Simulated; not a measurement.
**TlAgS2: properties of a relaxed candidate**

Program: an electronic-structure code. Level of theory: DFT PBE, scalar-relativistic, plane waves, PAW. These are calculated values, not measurements.

### Step 1. The structure to begin with

Symmetry: P4/mmm, No. 123, tetragonal system. Conventional cell: a = 4.931 Å, b = 4.931 Å, c = 3.793 Å, α = 90.00°, β = 90.00°, γ = 90.00°. Tl (site symmetry 4/mmm) is surrounded by 8 S at 3.11 Å. Around Ag (site symmetry 4/mmm) lie 4 S at 2.47 Å. Around S (site symmetry mmm) lie 2 Ag at 2.47 Å and 4 Tl at 3.11 Å.

Coordinates:

```
CELL_PARAMETERS angstrom
4.93086 0.00000 0.00000
0.00000 4.93086 0.00000
0.00000 0.00000 3.79338
ATOMIC_POSITIONS crystal
Tl 0.50000 0.50000 0.50000
Ag 0.00000 0.00000 0.00000
S 0.50000 0.00000 0.00000
S 0.00000 0.50000 0.00000
```

The cell was relaxed beforehand at this level, from an invented guess; it needn't be the stable form of this composition. At a tolerance of 0.05 Å it has space group P4/mmm (No. 123); it has 23.06 Å³/atom, an uncorrected energy of +0.08 eV/atom over the elements.

### Step 2. Electronic structure at the relaxed geometry

File input.yaml:

```yaml
crystal:
  lattice:
    - [4.9308628388, 0.0, 0.0]
    - [0.0, 4.9308628388, 0.0]
    - [0.0, 0.0, 3.7933823735]
  atoms:
    - { symbol: Tl, position: [0.5, 0.5, 0.5] }
    - { symbol: Ag, position: [0.0, 0.0, 0.0] }
    - { symbol: S, position: [0.5, 0.0, 0.0] }
    - { symbol: S, position: [0.0, 0.5, 0.0] }
basis:
  ecutwfc: 420
kpoints:
  mp_grid: { grid: [10, 10, 12] }
  band_path:
    path:
      - [[0.0, 0.0, 0.0], [0.0, 0.5, 0.0], [0.5, 0.5, 0.0], [0.0, 0.0, 0.0], [0.0, 0.0, 0.5], [0.0, 0.5, 0.5], [0.5, 0.5, 0.5], [0.0, 0.0, 0.5]]
      - [[0.0, 0.5, 0.0], [0.0, 0.5, 0.5]]
      - [[0.5, 0.5, 0.0], [0.5, 0.5, 0.5]]
    npoints: 14
hamiltonian:
  xc: pbe
scf:
  occupations: { method: gaussian, width: 0.1 }
  n_extra_bands: 10
output:
  forces: true
  stress: true
  eigenvalues: true
  populations: true
  dos: { projected: true, de: 0.02, nscf_kmesh: { grid: [12, 12, 15] } }
  bader: true
  write_density: true
  write_potential: true
  elf: true
  volumetric_format: npy
```

Started as:

```
dft run input.yaml --threads 1 --pin off --max-ram 2048MiB --backend cpu --events-out ev --progress --plain --runs-dir out
```

**Question.** How long does this run take on 1 thread of AMD EPYC 7R43 (Zen 3), shared host, and how much memory does it need?

About 67 s, with a peak of 0.75 GiB.
